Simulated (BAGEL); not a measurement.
**C2H4GeN (SMILES N#C[CH2][GeH2]) at UHF/6-31G(d) (density fitting with qzvpp-jkfit, spherical functions)**

What is the vertical ionisation energy of C2H4GeN at UHF/6-31G* (density fitting with qzvpp-jkfit, spherical functions)? 

Program for the calculation: BAGEL 1.2.2.

11 further runs of the same task are left out: 8 that didn't finish, 3 set aside as unsound or not needed.

## 1. Starting point

The species is C2H4GeN (8 atoms), meant as a doublet with charge 0. As SMILES, `N#C[CH2][GeH2]`. Geometry: a GFN2-xTB relaxation, a rough one for these elements and not checked as a minimum. This is one conformer, not always the lowest.

Bond lengths: N1–C2 1.146 Å, C2–C3 1.419 Å, C3–Ge4 2.058 Å, C3–H5 1.091 Å, C3–H6 1.090 Å, Ge4–H7 1.572 Å, Ge4–H8 1.562 Å. Angles: N1–C2–C3 178.0°, C2–C3–Ge4 110.7°, C2–C3–H5 110.7°, C2–C3–H6 110.6°, Ge4–C3–H5 104.4°, Ge4–C3–H6 110.3°, C3–Ge4–H7 101.6°, C3–Ge4–H8 103.9°, H5–C3–H6 110.0°, H7–Ge4–H8 100.5°.

## 2. The energy at UHF/6-31G(d) (density fitting with qzvpp-jkfit, spherical functions)

input.json reads:

```json
{ "bagel" : [

{
  "title" : "molecule",
  "basis" : "6-31gs.json",
  "df_basis" : "qzvpp-jkfit",
  "angstrom" : "true",
  "geometry" : [
    { "atom" : "N", "xyz" : [    0.950770,    0.143360,    2.450200 ] },
    { "atom" : "C", "xyz" : [    0.643210,    0.387000,    1.373670 ] },
    { "atom" : "C", "xyz" : [    0.228420,    0.651020,    0.042150 ] },
    { "atom" : "Ge", "xyz" : [   -1.157570,   -0.738790,   -0.575430 ] },
    { "atom" : "H", "xyz" : [    1.061780,    0.529960,   -0.652170 ] },
    { "atom" : "H", "xyz" : [   -0.182510,    1.657540,   -0.039550 ] },
    { "atom" : "H", "xyz" : [   -1.144060,   -0.529470,   -2.133500 ] },
    { "atom" : "H", "xyz" : [   -0.400050,   -2.100630,   -0.465360 ] }
  ]
},
{
  "title" : "uhf",
  "nopen" : 1
},
{
  "title" : "print",
  "file" : "orbitals.molden",
  "orbitals" : "true"
}

]}
```

The basis set 6-31G* is read from a file made from the Basis Set Exchange's data (not shown).

Run with:

```console
$ BAGEL_NUM_THREADS=1 BAGEL input.json > input.out
```

What it wrote:

```text
* using 1 threads per process

  ===============================================================
  ===============================================================

  *** Geometry ***

  { "atom" : "N", "xyz" : [      1.796695,      0.270911,      4.630207 ] },
  { "atom" : "C", "xyz" : [      1.215491,      0.731324,      2.595860 ] },
  { "atom" : "C", "xyz" : [      0.431651,      1.230250,      0.079652 ] },
  { "atom" : "Ge", "xyz" : [     -2.187490,     -1.396111,     -1.087405 ] },
  { "atom" : "H", "xyz" : [      2.006473,      1.001479,     -1.232423 ] },
  { "atom" : "H", "xyz" : [     -0.344894,      3.132297,     -0.074739 ] },
  { "atom" : "H", "xyz" : [     -2.161960,     -1.000553,     -4.031731 ] },
  { "atom" : "H", "xyz" : [     -0.755985,     -3.969615,     -0.879403 ] },

  Number of auxiliary basis functions:      565

  Since a DF basis is specified, we compute 2- and 3-index integrals:
    o Being stored without compression. Storage requirement is 0.030 GB

  Number of basis functions:       82
  Number of electrons      :       55

    * METHOD: MOLECULE                             0.31

  *** Open-shell HF ***

  === Nuclear Repulsion ===
   210.1078033539

      * DIIS with orbital gradients will be used.

  === UHF iteration (6-31gs.json) ===
      0      -2207.32529136          0.03554178           0.16
      1      -2207.43506871          0.03088893           0.16
      2      -2207.45865244          0.02732968           0.17
      3      -2207.53622063          0.00170812           0.16
      4      -2207.53697852          0.00062729           0.16
      5      -2207.53709588          0.00018890           0.16
      6      -2207.53711520          0.00007557           0.16
      7      -2207.53712163          0.00003748           0.16
      8      -2207.53712559          0.00001359           0.16
      9      -2207.53712665          0.00000730           0.16
     10      -2207.53712699          0.00000405           0.16
     11      -2207.53712712          0.00000142           0.16
     12      -2207.53712713          0.00000071           0.16
     13      -2207.53712714          0.00000037           0.16
     14      -2207.53712714          0.00000018           0.16
     15      -2207.53712714          0.00000009           0.16
     16      -2207.53712715          0.00000005           0.16
     17      -2207.53712715          0.00000004           0.17
     18      -2207.53712715          0.00000004           0.16
     19      -2207.53712715          0.00000004           0.16
     20      -2207.53712715          0.00000003           0.16
     21      -2207.53712716          0.00000002           0.16
     22      -2207.53712716          0.00000001           0.16
     23      -2207.53712716          0.00000001           0.16
    * SCF iteration converged.

    * S^2 (UHF) is 0.7529

    * Permanent dipole moment:
           (    0.704329,    -0.265272,     1.440295) a.u.

    * METHOD: UHF                                  4.03

    * METHOD: PRINT                                0.01

  ===============================================================
```

Wall time 4.8 s (1 thread of Arm Neoverse V2, shared host); peak memory 0.14 GiB.

## 3. The singlet cation, same level

hf.json reads:

```json
{ "bagel" : [

{
  "title" : "molecule",
  "basis" : "6-31gs.json",
  "df_basis" : "qzvpp-jkfit",
  "angstrom" : "true",
  "geometry" : [
    { "atom" : "N", "xyz" : [    0.950770,    0.143360,    2.450200 ] },
    { "atom" : "C", "xyz" : [    0.643210,    0.387000,    1.373670 ] },
    { "atom" : "C", "xyz" : [    0.228420,    0.651020,    0.042150 ] },
    { "atom" : "Ge", "xyz" : [   -1.157570,   -0.738790,   -0.575430 ] },
    { "atom" : "H", "xyz" : [    1.061780,    0.529960,   -0.652170 ] },
    { "atom" : "H", "xyz" : [   -0.182510,    1.657540,   -0.039550 ] },
    { "atom" : "H", "xyz" : [   -1.144060,   -0.529470,   -2.133500 ] },
    { "atom" : "H", "xyz" : [   -0.400050,   -2.100630,   -0.465360 ] }
  ]
},
{ "title" : "hf", "charge" : 1 },
{ "title" : "print", "file" : "orbitals.molden", "orbitals" : "true" }

]}
```

The basis set 6-31G* is read from a file made from the Basis Set Exchange's data (not shown).

Run with:

```console
$ BAGEL_NUM_THREADS=1 BAGEL hf.json > hf.out
```

What it wrote:

```text
* using 1 threads per process

  ===============================================================
  ===============================================================

  *** Geometry ***

  { "atom" : "N", "xyz" : [      1.796695,      0.270911,      4.630207 ] },
  { "atom" : "C", "xyz" : [      1.215491,      0.731324,      2.595860 ] },
  { "atom" : "C", "xyz" : [      0.431651,      1.230250,      0.079652 ] },
  { "atom" : "Ge", "xyz" : [     -2.187490,     -1.396111,     -1.087405 ] },
  { "atom" : "H", "xyz" : [      2.006473,      1.001479,     -1.232423 ] },
  { "atom" : "H", "xyz" : [     -0.344894,      3.132297,     -0.074739 ] },
  { "atom" : "H", "xyz" : [     -2.161960,     -1.000553,     -4.031731 ] },
  { "atom" : "H", "xyz" : [     -0.755985,     -3.969615,     -0.879403 ] },

  Number of auxiliary basis functions:      565

  Since a DF basis is specified, we compute 2- and 3-index integrals:
    o Being stored without compression. Storage requirement is 0.030 GB

  Number of basis functions:       82
  Number of electrons      :       55

    * METHOD: MOLECULE                             0.31

  *** RHF ***

  === Nuclear Repulsion ===
   210.1078033539

      * DIIS with orbital gradients will be used.

  === RHF iteration (6-31gs.json) ===
      0      -2206.93360756          0.01976044           0.08
      1      -2207.05703854          0.01819501           0.08
      2      -2207.19423107          0.00246352           0.08
      3      -2207.19882670          0.00097776           0.08
      4      -2207.19954231          0.00028784           0.08
      5      -2207.19963651          0.00011495           0.14
      6      -2207.19965062          0.00004743           0.10
      7      -2207.19965404          0.00001527           0.10
      8      -2207.19965447          0.00000842           0.08
      9      -2207.19965458          0.00000539           0.08
     10      -2207.19965463          0.00000266           0.08
     11      -2207.19965464          0.00000096           0.08
     12      -2207.19965465          0.00000046           0.08
     13      -2207.19965465          0.00000026           0.08
     14      -2207.19965465          0.00000011           0.08
     15      -2207.19965465          0.00000007           0.08
     16      -2207.19965465          0.00000004           0.08
     17      -2207.19965465          0.00000002           0.08
     18      -2207.19965465          0.00000001           0.09
    * SCF iteration converged.

    * Permanent dipole moment:
           (    1.540730,     0.140289,     1.982988) a.u.

    * METHOD: HF                                   1.88

    * METHOD: PRINT                                0.01

  ===============================================================
```

Run time: 2.5 s. Hardware: 1 thread of Arm Neoverse V2, shared host; peak memory 0.14 GiB.

## 4. Outcome

Level: UHF/6-31G* (density fitting with qzvpp-jkfit, spherical functions).

| quantity | value |
| --- | --- |
| doublet C2H4GeN: total energy | -2207.53713 Eh |
| doublet C2H4GeN: dipole moment | 4.13 D |
| doublet C2H4GeN: ⟨S²⟩ | 0.753 |
| singlet cation: total energy | -2207.19965 Eh |
| singlet cation: HOMO energy | -16.52 eV |
| singlet cation: LUMO energy | -8.24 eV |
| singlet cation: HOMO–LUMO gap | 8.28 eV |
| vertical ionisation energy (to the singlet cation) | 9.183 eV |

**Reading.** Removing an electron at fixed nuclei costs 9.18 eV (212 kcal/mol). Only the singlet of the ionised species was computed; a triplet could lie lower.
